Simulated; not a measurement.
# Mg3Re: structure types compared

Aim: relax 2 candidate structures of Mg3Re by the same steps and rank them by energy.

Program: an electronic-structure code. Level of theory: DFT PBE, scalar-relativistic, plane waves, PAW. These are calculated values, not measurements.

1 further run of the same task is left out (it didn't finish).

## (1) The starting structure

The structure is cubic, space group Pm-3m (No. 221). The conventional cell has a = 4.096 Å, b = 4.096 Å, c = 4.096 Å, α = 90.00°, β = 90.00°, γ = 90.00°. Mg (site symmetry 4/mmm) has 8 Mg at 2.90 Å and 4 Re at 2.90 Å as nearest neighbours. Around Re (site symmetry m-3m) lie 12 Mg at 2.90 Å.

Structure file:

```
CELL_PARAMETERS angstrom
4.09607 0.00000 0.00000
0.00000 4.09607 0.00000
0.00000 0.00000 4.09607
ATOMIC_POSITIONS crystal
Mg 0.00000 0.50000 0.50000
Mg 0.50000 0.00000 0.50000
Mg 0.50000 0.50000 0.00000
Re 0.00000 0.00000 0.00000
```

This is candidate A: Cu3Au (L1_2) type (Pm-3m, No. 221).

## (2) Probe: one point at the start (candidate A)

Contents of input.yaml:

```yaml
crystal:
  lattice:
    - [4.0960699497, 0.0, 0.0]
    - [0.0, 4.0960699497, 0.0]
    - [0.0, 0.0, 4.0960699497]
  atoms:
    - { symbol: Mg, position: [0.0, 0.5, 0.5] }
    - { symbol: Mg, position: [0.5, 0.0, 0.5] }
    - { symbol: Mg, position: [0.5, 0.5, 0.0] }
    - { symbol: Re, position: [0.0, 0.0, 0.0] }
basis:
  ecutwfc: 420
kpoints:
  mp_grid: { grid: [4, 4, 4] }
hamiltonian:
  xc: pbe
scf:
  occupations: { method: gaussian, width: 0.1 }
  lower_state_search: "off"
output:
  forces: true
  stress: true
  eigenvalues: true
```

The run is started by

```console
dft run input.yaml --threads 1 --pin off --max-ram 2560MiB --backend cpu --events-out ev --progress --plain --runs-dir out
```

Output, cut to the lines that bear on the results:

```text
Warning: RAYON_NUM_THREADS=1 ignored (pool sized by the plan → 1); use --threads N
[...]
Pseudopotentials: kind: paw
Pseudopotential: Mg, paw, valence charge 10, recommended cutoff 420 eV (normal), Mg.paw
Pseudopotential: Re, paw, valence charge 15, recommended cutoff 420 eV (normal), Re.paw
Functional definition: PBE
[...]
Crystal: 4 atoms, lattice volume = 68.723 Å³
Basis set: ecut = 420 eV, 1357 PW (Γ), exchange–correlation on 60×60×60 points (8 copies of the dense FFT grid, shifted against one another)
Bands: 27, of which v1, the nominal top of the filled ones, is band 23 counted from 1 (22 counted from 0)
Symmetry: 48 space group operations
Space group: Pm-3m (ITA 221), of the structure as read, at distance tolerance 4.1e-5 Å
[...]
SCF converged after 6 iterations
Free energy (F): -16637.720350 eV
[...]
E sigma→0 (E₀):  -16637.711879 eV
Entropy (-TS):   -0.016942 eV (-4.236 meV/atom)
Fermi energy:    10.779263 eV
[...]
--- Forces (eV/Å), atoms counted from 1 ---
  atom   1  Mg     0.00000000     0.00000000     0.00000000
  atom   2  Mg     0.00000000    -0.00000000     0.00000000
  atom   3  Mg     0.00000000     0.00000000    -0.00000000
  atom   4  Re    -0.00000000     0.00000000     0.00000000
[...]
--- Stress (GPa, compression-positive) ---
        3.253610      -0.000000       0.000000
        0.000000       3.253610       0.000000
        0.000000       0.000000       3.253610
  P = ⅓ Tr σ = 3.2536 GPa (32.536 kbar)
--- Band table (eV; the first three rows and the last of 10) ---
[...]
```

Wall time 1.1 s (1 thread of Arm Neoverse V2, shared host); peak memory 0.29 GiB.

The probe gives pressure 3.3 GPa, largest force 0.00 eV/Å, gap on this mesh none (metal). By this gap the next run takes a mesh of 12×12×12.

## (3) Relaxing cell and atoms (candidate A)

input.yaml, as its differences from that of step 2:

```diff
@@ -13,3 +13,3 @@
 kpoints:
-  mp_grid: { grid: [4, 4, 4] }
+  mp_grid: { grid: [12, 12, 12] }
 hamiltonian:
@@ -18,3 +18,2 @@
   occupations: { method: gaussian, width: 0.1 }
-  lower_state_search: "off"
 output:
@@ -23 +22,6 @@
   eigenvalues: true
+relax:
+  adjacent_minimum: "off"
+  f_tol: 0.01
+  max_steps: 80
+  cell: { stress_tol: 0.05 }
```

The run is started by

```console
dft run input.yaml --threads 1 --pin off --max-ram 2560MiB --backend cpu --events-out ev --progress --plain --runs-dir out
```

Output:

```text
Warning: RAYON_NUM_THREADS=1 ignored (pool sized by the plan → 1); use --threads N
Engine: dft, aarch64-unknown-linux-gnu
Pseudopotentials: kind: paw
Pseudopotential: Mg, paw, valence charge 10, recommended cutoff 420 eV (normal), Mg.paw
Pseudopotential: Re, paw, valence charge 15, recommended cutoff 420 eV (normal), Re.paw
Functional definition: PBE
  parameter kappa = 0.804
  parameter beta = 0.06672455060314922
  exchange = pbe_x(kappa = kappa, mu = beta*pi^2/3)
  correlation = pbe_c(beta = beta)
Crystal: 4 atoms, lattice volume = 68.723 Å³
Basis set: ecut = 420 eV, 1357 PW (Γ), exchange–correlation on 60×60×60 points (8 copies of the dense FFT grid, shifted against one another)
Bands: 27, of which v1, the nominal top of the filled ones, is band 23 counted from 1 (22 counted from 0)
Symmetry: 48 space group operations
Space group: Pm-3m (ITA 221), of the structure as read, at distance tolerance 4.1e-5 Å
k-points: 84 of 1728
Non-local potential: Mg, projectors of the file, l = 0: 3, l = 1: 2, l = 2: 1
Non-local potential: Re, projectors of the file, l = 0: 3, l = 1: 2, l = 2: 2, l = 3: 1
PAW form: soft (Blöchl's): semilocal exchange-correlation on the pseudo side does not see the compensation charge
PAW one-centre angular grid: Mg, 110 points (default); XC on 64 Gauss nodes
PAW one-centre angular grid: Re, 590 points (default); XC on 64 Gauss nodes
Initial density: superposition of atomic densities (neutral atoms: chi_scale 0, normalization atom), corrected by the library's trained network
Initial wavefunctions: pseudopotential atomic-orbital guess
Functional: x = pbe(κ = 0.804, μ = 0.2195149727645171), c = pbe(β = 0.06672455060314922)
SCF iter   1: F=—  HF=-16637.702170 eV  |F-HF|=—  |Δ(HF+E_count)|=         —  Δρ=2.84e-3  dr2=1.16e-2  ethr=1.77e-3  ⟨swp⟩=5.2  Hψ=8267  notcnv=0
preconditioner: auto → Kerker (q_TF=auto, 2.542 Å⁻¹)  [metal: Δε(μ)=0.004 eV  Ē_g=4.899 eV  σ=0.100 eV  W_gap=0.02  n_scr=18 (ndim 8)  ℏωp=16.2 eV  f_vac=0.000  D(μ)=5.28/eV (n_scr^D=56)]
SCF iter   2: F=—  HF=-16637.703897 eV  |F-HF|=—  |Δ(HF+E_count)|=   1.73e-3  Δρ=1.46e-3  dr2=2.89e-3  ethr=2.58e-5  ⟨swp⟩=2.0  Hψ=3344  notcnv=0
SCF iter   3: F=—  HF=-16637.703779 eV  |F-HF|=—  |Δ(HF+E_count)|=   1.17e-4  Δρ=2.56e-4  dr2=4.51e-5  ethr=6.42e-6  ⟨swp⟩=2.0  Hψ=2627  notcnv=0
SCF iter   4: F=—  HF=-16637.703664 eV  |F-HF|=—  |Δ(HF+E_count)|=   1.15e-4  Δρ=7.03e-5  dr2=3.86e-6  ethr=1.00e-7  ⟨swp⟩=2.6  Hψ=4045  notcnv=0
SCF iter   5: F=—  HF=-16637.703664 eV  |F-HF|=—  |Δ(HF+E_count)|=   4.22e-7  Δρ=1.66e-5  dr2=1.51e-7  ethr=8.58e-9  ⟨swp⟩=2.2  Hψ=3941  notcnv=0
SCF iter   6: F=-16637.703664 eV  HF=-16637.703664 eV  |F-HF|=1.56e-8  |Δ(HF+E_count)|=   3.99e-8  Δρ=4.88e-6  dr2=2.71e-8  ethr=2.22e-10  ⟨swp⟩=4.6  Hψ=7456  notcnv=0
SCF 1 converged in 6 iterations: F = -16637.703664 eV  dr2 = 2.71e-8
relax step   1: F+E_penalty+E_count = -16637.70366381 eV  Δ(F+E_penalty+E_count) = +0.000e0 eV  max|allowed force component| = 3.022e-29 eV/Å  Δτ_max = 0.0000 Å  P = +3.201 GPa  Ω = 68.723 Å³  (6 SCF iters, dr2 threshold 1.00e-7 eV, accepted)
Crystal: 4 atoms, lattice volume = 73.133 Å³
Basis set: ecut = 420 eV, 1365 PW (Γ), exchange–correlation on 60×60×60 points (8 copies of the dense FFT grid, shifted against one another)
Initial density: handed on by an earlier stage of this run
Initial wavefunctions: those handed on with the density
iter 1 solved again at ethr=2.69e-5 eV; its pass at ethr=3.10e-3 eV (dr2=1.21e-2 eV) is discarded
SCF iter   1: F=—  HF=-16637.718751 eV  |F-HF|=—  |Δ(HF+E_count)|=         —  Δρ=3.13e-3  dr2=1.25e-2  ethr=2.69e-5  ⟨swp⟩=1.0  Hψ=10576  notcnv=0
preconditioner: auto → Kerker (q_TF=auto, 2.516 Å⁻¹)  [metal: Δε(μ)=0.015 eV  Ē_g=4.641 eV  σ=0.100 eV  W_gap=0.08  n_scr=18 (ndim 8)  ℏωp=15.7 eV  f_vac=0.000  D(μ)=5.73/eV (n_scr^D=80)]
SCF iter   2: F=—  HF=-16637.716502 eV  |F-HF|=—  |Δ(HF+E_count)|=   2.25e-3  Δρ=1.45e-3  dr2=2.35e-3  ethr=2.69e-5  ⟨swp⟩=1.7  Hψ=2358  notcnv=0
SCF iter   3: F=—  HF=-16637.716020 eV  |F-HF|=—  |Δ(HF+E_count)|=   4.82e-4  Δρ=2.59e-4  dr2=7.16e-5  ethr=5.23e-6  ⟨swp⟩=2.0  Hψ=2703  notcnv=0
SCF iter   4: F=—  HF=-16637.715929 eV  |F-HF|=—  |Δ(HF+E_count)|=   9.06e-5  Δρ=8.17e-5  dr2=7.31e-6  ethr=1.59e-7  ⟨swp⟩=1.9  Hψ=2464  notcnv=0
SCF iter   5: F=—  HF=-16637.715927 eV  |F-HF|=—  |Δ(HF+E_count)|=   2.39e-6  Δρ=2.26e-5  dr2=5.06e-7  ethr=1.62e-8  ⟨swp⟩=2.8  Hψ=4203  notcnv=0
SCF iter   6: F=-16637.715927 eV  HF=-16637.715927 eV  |F-HF|=1.51e-8  |Δ(HF+E_count)|=   1.07e-7  Δρ=5.58e-6  dr2=2.91e-8  ethr=8.89e-10  ⟨swp⟩=4.8  Hψ=7910  notcnv=0
SCF 2 converged in 6 iterations: F = -16637.715927 eV  dr2 = 2.91e-8
relax step   2: F+E_penalty+E_count = -16637.71592657 eV  Δ(F+E_penalty+E_count) = -1.226e-2 eV  max|allowed force component| = 2.189e-29 eV/Å  Δτ_max = 0.0000 Å  P = -1.981 GPa  Ω = 73.133 Å³  energy of the carried Pulay correction = -8.203e-4 eV  (6 SCF iters, dr2 threshold 4.00e-7 eV, accepted)
Crystal: 4 atoms, lattice volume = 71.382 Å³
iter 1 solved again at ethr=4.02e-6 eV; its pass at ethr=3.10e-3 eV (dr2=1.81e-3 eV) is discarded
SCF iter   1: F=—  HF=-16637.728423 eV  |F-HF|=—  |Δ(HF+E_count)|=         —  Δρ=1.22e-3  dr2=1.85e-3  ethr=4.02e-6  ⟨swp⟩=1.2  Hψ=10583  notcnv=0
preconditioner: auto → Kerker (q_TF=auto, 2.526 Å⁻¹)  [metal: Δε(μ)=0.008 eV  Ē_g=4.743 eV  σ=0.100 eV  W_gap=0.04  n_scr=18 (ndim 8)  ℏωp=15.8 eV  f_vac=0.000  D(μ)=5.49/eV (n_scr^D=80)]
SCF iter   2: F=—  HF=-16637.728083 eV  |F-HF|=—  |Δ(HF+E_count)|=   3.41e-4  Δρ=5.63e-4  dr2=3.46e-4  ethr=4.02e-6  ⟨swp⟩=1.7  Hψ=2364  notcnv=0
SCF iter   3: F=—  HF=-16637.727908 eV  |F-HF|=—  |Δ(HF+E_count)|=   1.75e-4  Δρ=1.00e-4  dr2=1.04e-5  ethr=7.70e-7  ⟨swp⟩=2.0  Hψ=2706  notcnv=0
SCF iter   4: F=—  HF=-16637.727907 eV  |F-HF|=—  |Δ(HF+E_count)|=   1.12e-6  Δρ=3.12e-5  dr2=1.06e-6  ethr=2.32e-8  ⟨swp⟩=1.8  Hψ=2450  notcnv=0
iter 5 did not close the SCF: its close was put off for the readings that it lacked (scf_convergence_deferred on its scf_iter line)
SCF iter   5: F=-16637.727906 eV  HF=-16637.727906 eV  |F-HF|=4.04e-8  |Δ(HF+E_count)|=   3.39e-7  Δρ=8.59e-6  dr2=7.09e-8  ethr=2.36e-9  ⟨swp⟩=3.0  Hψ=4177  notcnv=0
SCF iter   6: F=-16637.727906 eV  HF=-16637.727906 eV  |F-HF|=2.06e-9  |Δ(HF+E_count)|=   1.53e-8  Δρ=2.13e-6  dr2=3.95e-9  ethr=1.58e-10  ⟨swp⟩=2.0  Hψ=6959  notcnv=0
SCF 3 converged in 6 iterations: F = -16637.727906 eV  dr2 = 3.95e-9
relax step   3: F+E_penalty+E_count = -16637.72790622 eV  Δ(F+E_penalty+E_count) = -1.198e-2 eV  max|allowed force component| = 1.497e-29 eV/Å  Δτ_max = 0.0000 Å  P = -0.115 GPa  Ω = 71.382 Å³  energy of the carried Pulay correction = -5.008e-4 eV  (6 SCF iters, dr2 threshold 4.00e-7 eV, accepted)
Crystal: 4 atoms, lattice volume = 71.283 Å³
iter 1 solved again at ethr=1.02e-8 eV; its pass at ethr=3.10e-3 eV (dr2=4.58e-6 eV) is discarded
SCF iter   1: F=—  HF=-16637.728066 eV  |F-HF|=—  |Δ(HF+E_count)|=         —  Δρ=6.70e-5  dr2=5.50e-6  ethr=1.02e-8  ⟨swp⟩=2.0  Hψ=10424  notcnv=0
preconditioner: auto → Kerker (q_TF=auto, 2.527 Å⁻¹)  [metal: Δε(μ)=0.005 eV  Ē_g=4.748 eV  σ=0.100 eV  W_gap=0.03  n_scr=18 (ndim 8)  ℏωp=15.9 eV  f_vac=0.000  D(μ)=5.51/eV (n_scr^D=80)]
SCF iter   2: F=—  HF=-16637.727961 eV  |F-HF|=—  |Δ(HF+E_count)|=   1.05e-4  Δρ=3.09e-5  dr2=1.04e-6  ethr=1.02e-8  ⟨swp⟩=2.0  Hψ=2458  notcnv=0
SCF iter   3: F=—  HF=-16637.727961 eV  |F-HF|=—  |Δ(HF+E_count)|=   2.30e-7  Δρ=5.68e-6  dr2=3.52e-8  ethr=2.31e-9  ⟨swp⟩=2.0  Hψ=2700  notcnv=0
iter 4 did not close the SCF: its close was put off for the readings that it lacked (scf_convergence_deferred on its scf_iter line)
SCF iter   4: F=-16637.727961 eV  HF=-16637.727961 eV  |F-HF|=1.55e-9  |Δ(HF+E_count)|=   5.61e-9  Δρ=1.54e-6  dr2=2.86e-9  ethr=7.83e-11  ⟨swp⟩=1.9  Hψ=2496  notcnv=0
iter 5 did not close the SCF: its close was put off for the readings that it lacked (scf_convergence_deferred on its scf_iter line)
SCF iter   5: F=-16637.727961 eV  HF=-16637.727961 eV  |F-HF|=6.18e-11  |Δ(HF+E_count)|=  8.19e-10  Δρ=4.01e-7  dr2=1.37e-10  ethr=6.37e-12  ⟨swp⟩=2.0  Hψ=2829  notcnv=0
SCF iter   6: F=-16637.727961 eV  HF=-16637.727961 eV  |F-HF|=3.64e-12  |Δ(HF+E_count)|=  2.91e-11  Δρ=1.06e-7  dr2=6.68e-12  ethr=1.00e-12  ⟨swp⟩=1.0  Hψ=5565  notcnv=0
SCF 4 converged in 6 iterations: F = -16637.727961 eV  dr2 = 6.68e-12
relax step   4: F+E_penalty+E_count = -16637.72796069 eV  Δ(F+E_penalty+E_count) = -5.447e-5 eV  max|allowed force component| = 1.522e-29 eV/Å  Δτ_max = 0.0000 Å  P = -0.003 GPa  Ω = 71.283 Å³  energy of the carried Pulay correction = -4.825e-4 eV  (6 SCF iters, dr2 threshold 3.30e-8 eV, accepted)
Initial wavefunctions: pseudopotential atomic-orbital guess (no wavefunctions were taken with the density)
iter 1 solved again at ethr=2.33e-8 eV; its pass at ethr=3.10e-3 eV (dr2=1.05e-5 eV) is discarded
SCF iter   1: F=—  HF=-16637.728527 eV  |F-HF|=—  |Δ(HF+E_count)|=         —  Δρ=6.50e-5  dr2=3.75e-7  ethr=2.33e-8  ⟨swp⟩=3.6  Hψ=13885  notcnv=0
SCF iter   2: F=—  HF=-16637.728424 eV  |F-HF|=—  |Δ(HF+E_count)|=   1.03e-4  Δρ=3.31e-5  dr2=9.45e-8  ethr=8.33e-10  ⟨swp⟩=2.0  Hψ=4139  notcnv=0
SCF iter   3: F=—  HF=-16637.728424 eV  |F-HF|=—  |Δ(HF+E_count)|=   3.37e-7  Δρ=2.36e-6  dr2=9.16e-10  ethr=2.10e-10  ⟨swp⟩=2.0  Hψ=4164  notcnv=0
SCF iter   4: F=—  HF=-16637.728424 eV  |F-HF|=—  |Δ(HF+E_count)|=  8.00e-10  Δρ=7.33e-7  dr2=1.15e-10  ethr=2.03e-12  ⟨swp⟩=2.0  Hψ=4085  notcnv=0
iter 5 did not close the SCF: its close was put off for the readings that it lacked (scf_convergence_deferred on its scf_iter line)
SCF iter   5: F=-16637.728424 eV  HF=-16637.728424 eV  |F-HF|=1.46e-11  |Δ(HF+E_count)|=  6.18e-11  Δρ=1.42e-7  dr2=1.72e-11  ethr=1.00e-12  ⟨swp⟩=1.0  Hψ=2268  notcnv=0
SCF iter   6: F=-16637.728424 eV  HF=-16637.728424 eV  |F-HF|=0.00e0  |Δ(HF+E_count)|=  3.64e-12  Δρ=2.95e-8  dr2=6.93e-13  ethr=1.00e-12  ⟨swp⟩=3.0  Hψ=6965  notcnv=0
SCF 5 converged in 6 iterations: F = -16637.728424 eV  dr2 = 6.93e-13
relax step   5: F+E_penalty+E_count = -16637.72842438 eV  Δ(F+E_penalty+E_count) = -4.637e-4 eV  max|allowed force component| = 1.118e-29 eV/Å  Δτ_max = 0.0000 Å  P = -0.004 GPa  Ω = 71.283 Å³  stress off target by 3.78e-3 GPa  SCF on the basis re-selected at this cell (its energy is not comparable with the rows above)  (6 SCF iters)
basis re-selected at this cell: Δ(F+E_penalty+E_count) = -4.637e-4 eV, ΔP = -0.001 GPa vs the last step (what re-selecting the basis moved, of the pressure what is left beyond the Pulay correction that the steps carried, after the strain that the cell walked since its last selection, with what the two solves' SCF thresholds leave and, on support functions, any second-order correction that the steps lacked; it is no measure of the basis error at this ecutwfc). This SCF's stress stands 3.78e-3 GPa from its target on what of the cell is left free (relax.cell.stress_tol is 5.00e-2 GPa) and its largest allowed force component is 1.12e-29 eV/Å (relax.f_tol is 1.00e-2 eV/Å): within both
SCF converged after 6 iterations
Free energy (F): -16637.728424 eV
Harris-Foulkes:  -16637.728424 eV  (|F-HF|=0.00e0)
Internal energy: -16637.700856 eV  (E = F + TS)
E sigma→0 (E₀):  -16637.714640 eV
Entropy (-TS):   -0.027568 eV (-6.892 meV/atom)
Fermi energy:    10.339098 eV
--- Per-component energies (eV) ---
  E_band       = -1176.081158
  E_kinetic    = 763.768628
  E_local      = -5585.265572  (includes V_loc(G=0)·N_el)
  E_nonlocal   = 339.781635
  E_hartree    = 1971.088912
  E_xc         = -488.272716
  E_vxc        = -413.040055  (∫ρ·V_xc dr)
  E_paw        = -9534.964759  (= ΣΔE_a)
  E_vpaw       = -223.503500  (= ΣTr[D̂ρ^β])
  E_aug_tail   = -0.000093  (compensation charges beyond the density's cutoff)
  E_ewald      = -4103.836891
  E_smearing   = -0.027568  (= −TS)
  E_closure    = 0.000000  (closes the sum)
  Σ components = -16637.728424   (vs F -16637.728424, Δ=0.00e0)
--- Forces (eV/Å), atoms counted from 1 ---
  atom   1  Mg     0.00000000    -0.00000000    -0.00000000
  atom   2  Mg     0.00000000     0.00000000     0.00000000
  atom   3  Mg     0.00000000     0.00000000     0.00000000
  atom   4  Re    -0.00000000    -0.00000000    -0.00000000
  max |Σ_I F_I| component: 2.26e-29 eV/Å
--- Stress (GPa, compression-positive) ---
       -0.003780       0.000000      -0.000000
        0.000000      -0.003780      -0.000000
       -0.000000      -0.000000      -0.003780
  P = ⅓ Tr σ = -0.0038 GPa (-0.038 kbar)
--- Band table (eV; the first three rows and the last of 84) ---
  k-point 0: bands = ["-68.9774", "-64.7430", "-64.7331", "-64.7331", "-31.5587", "-31.5587", "-31.5587", "-31.4665", "-31.4665", "-31.4665", "-31.4585", "-31.4585", "-31.4585", "-30.8582", "-30.8582", "-30.8582", "2.5405", "8.0151", "8.0151", "9.7747", "9.7747", "9.7747", "11.0264", "11.0264", "11.0264", "11.5895", "16.9897"]
  k-point 1: bands = ["-68.9774", "-64.7429", "-64.7333", "-64.7331", "-31.5583", "-31.5583", "-31.5580", "-31.4666", "-31.4664", "-31.4664", "-31.4587", "-31.4587", "-31.4586", "-30.8593", "-30.8585", "-30.8585", "2.6081", "7.9694", "8.0347", "9.6539", "9.6539", "9.7835", "10.4363", "11.1971", "11.1971", "12.2120", "16.9064"]
  k-point 2: bands = ["-68.9774", "-64.7424", "-64.7337", "-64.7331", "-31.5571", "-31.5571", "-31.5563", "-31.4669", "-31.4663", "-31.4663", "-31.4590", "-31.4590", "-31.4587", "-30.8622", "-30.8594", "-30.8594", "2.8091", "7.7321", "8.0892", "9.4103", "9.4103", "9.8077", "9.8960", "11.5900", "11.5900", "12.9082", "16.6714"]
  k-point 83: bands = ["-68.9772", "-64.7364", "-64.7364", "-64.7364", "-31.5974", "-31.5240", "-31.5240", "-31.5018", "-31.5018", "-31.5018", "-31.4393", "-31.4393", "-31.4393", "-30.8588", "-30.8588", "-30.8588", "7.3709", "7.3709", "7.3709", "8.5017", "9.3867", "9.3867", "9.3867", "9.4167", "10.6109", "10.6109", "14.1881"]
--- Relaxed structure (4 steps of the walk, 4 accepted, 1 SCFs on fresh bases) ---
  F+E_penalty+E_count = -16637.72842438 eV   max|allowed force component| = 1.118e-29 eV/Å   (the final SCF, on the basis selected at the relaxed cell)
  cell:  # Å, volume = 71.2831 Å³
    - [4.146314420235073, -7.613441811405792e-34, -4.253095293855145e-34]
    - [-1.0181348403922106e-33, 4.146314420235073, -6.419766481290786e-35]
    - [-4.253095293855145e-34, -6.419766481290786e-35, 4.146314420235073]
  atoms:
    - { symbol: Mg, position: [-3.6733571143611045e-36, 0.5, 0.5] }
    - { symbol: Mg, position: [0.5, -4.5304737743360974e-36, 0.5] }
    - { symbol: Mg, position: [0.5, 0.5, -2.265236887169059e-36] }
    - { symbol: Re, position: [-5.632480908654579e-36, -3.673357114354855e-37, 1.4081202271595243e-36] }
```

Wall time 34 s (1 thread of Arm Neoverse V2, shared host); peak memory 0.41 GiB.

Relaxation path:

```
step  E - E(step 1) (eV/cell)  largest force component (eV/Å)  pressure (GPa)  volume (Å³)
   1                   0.0000                          0.0000            3.20        68.72
   2                  -0.0123                          0.0000           -1.98        73.13
   3                  -0.0242                          0.0000           -0.11        71.38
   4                  -0.0243                          0.0000            0.00        71.28
   5                  -0.0248                          0.0000            0.00        71.28
```

Step 1 is the start. Step 5 repeats the geometry before it on a plane-wave basis chosen anew for that cell, so its energy need not be comparable with the rows above.

|  | before | after | change |
| --- | --- | --- | --- |
| a (Å) | 4.096 | 4.146 | +1.2 % |
| b (Å) | 4.096 | 4.146 | +1.2 % |
| c (Å) | 4.096 | 4.146 | +1.2 % |
| volume (Å³/atom) | 17.18 | 17.82 | +3.7 % |
| shortest distance (Å) | 2.896 | 2.932 | +1.2 % |
| space group (0.01 Å) | Pm-3m | Pm-3m | same |

The run keeps the 48 symmetry operations of the start, so it could not have lowered the symmetry.

## (4) Changing settings: xc revpbe, scf.algorithm density_mixing, ecutwfc left out

Contents of input.yaml:

```yaml
crystal:
  lattice:
    - [4.1463144202, 0.0, 0.0]
    - [0.0, 4.1463144202, 0.0]
    - [0.0, 0.0, 4.1463144202]
  atoms:
    - { symbol: Mg, position: [0.0, 0.5, 0.5] }
    - { symbol: Mg, position: [0.5, 0.0, 0.5] }
    - { symbol: Mg, position: [0.5, 0.5, 0.0] }
    - { symbol: Re, position: [0.0, 0.0, 0.0] }
kpoints:
  mp_grid: { grid: [12, 12, 12] }
hamiltonian:
  xc: revpbe
scf:
  occupations: { method: gaussian, width: 0.1 }
  algorithm: density_mixing
output:
  forces: true
  eigenvalues: true
  stress: true
```

The run is started by

```console
dft run input.yaml --threads 1 --pin off --max-ram 2560MiB --backend cpu --events-out ev --progress --plain --runs-dir out
```

Output, cut to the lines that bear on the results:

```text
Warning: RAYON_NUM_THREADS=1 ignored (pool sized by the plan → 1); use --threads N
[...]
Pseudopotentials: kind: paw
Pseudopotential: Mg, paw, valence charge 10, recommended cutoff 420 eV (normal), Mg.paw
Pseudopotential: Re, paw, valence charge 15, recommended cutoff 420 eV (normal), Re.paw
Functional definition: revPBE
[...]
Crystal: 4 atoms, lattice volume = 71.283 Å³
[...]
  atom   1  Mg     0.00000000     0.00000000     0.00000000
  atom   2  Mg    -0.00000000    -0.00000000     0.00000000
  atom   3  Mg     0.00000000    -0.00000000     0.00000000
  atom   4  Re    -0.00000000     0.00000000    -0.00000000
[...]
--- Stress (GPa, compression-positive) ---
        1.785913       0.000000       0.000000
        0.000000       1.785913       0.000000
        0.000000       0.000000       1.785913
  P = ⅓ Tr σ = 1.7859 GPa (17.859 kbar)
--- Band table (eV; the first three rows and the last of 84) ---
[... band rows left out ...]
[...]
```

Run time: 6 s. Hardware: 1 thread of Arm Neoverse V2, shared host; peak memory 0.39 GiB.

| run | ending | energy change | pressure (GPa) | gap (eV) | force (eV/Å) | cycles | time |
| --- | --- | --- | --- | --- | --- | --- | --- |
| step 3 | converged | - | 0.0 | 0.00 | 0.00 | - | 34 s |
| variant | converged | not comparable | 1.8 | 0.00 | 0.00 | 6 | 6 s |

A change of functional puts the total energy on another scale; the pressure goes from 0.0 to 1.8 GPa. At this fixed cell a higher pressure means that this functional prefers a larger volume than the reference.

[end of part 1 of 4]
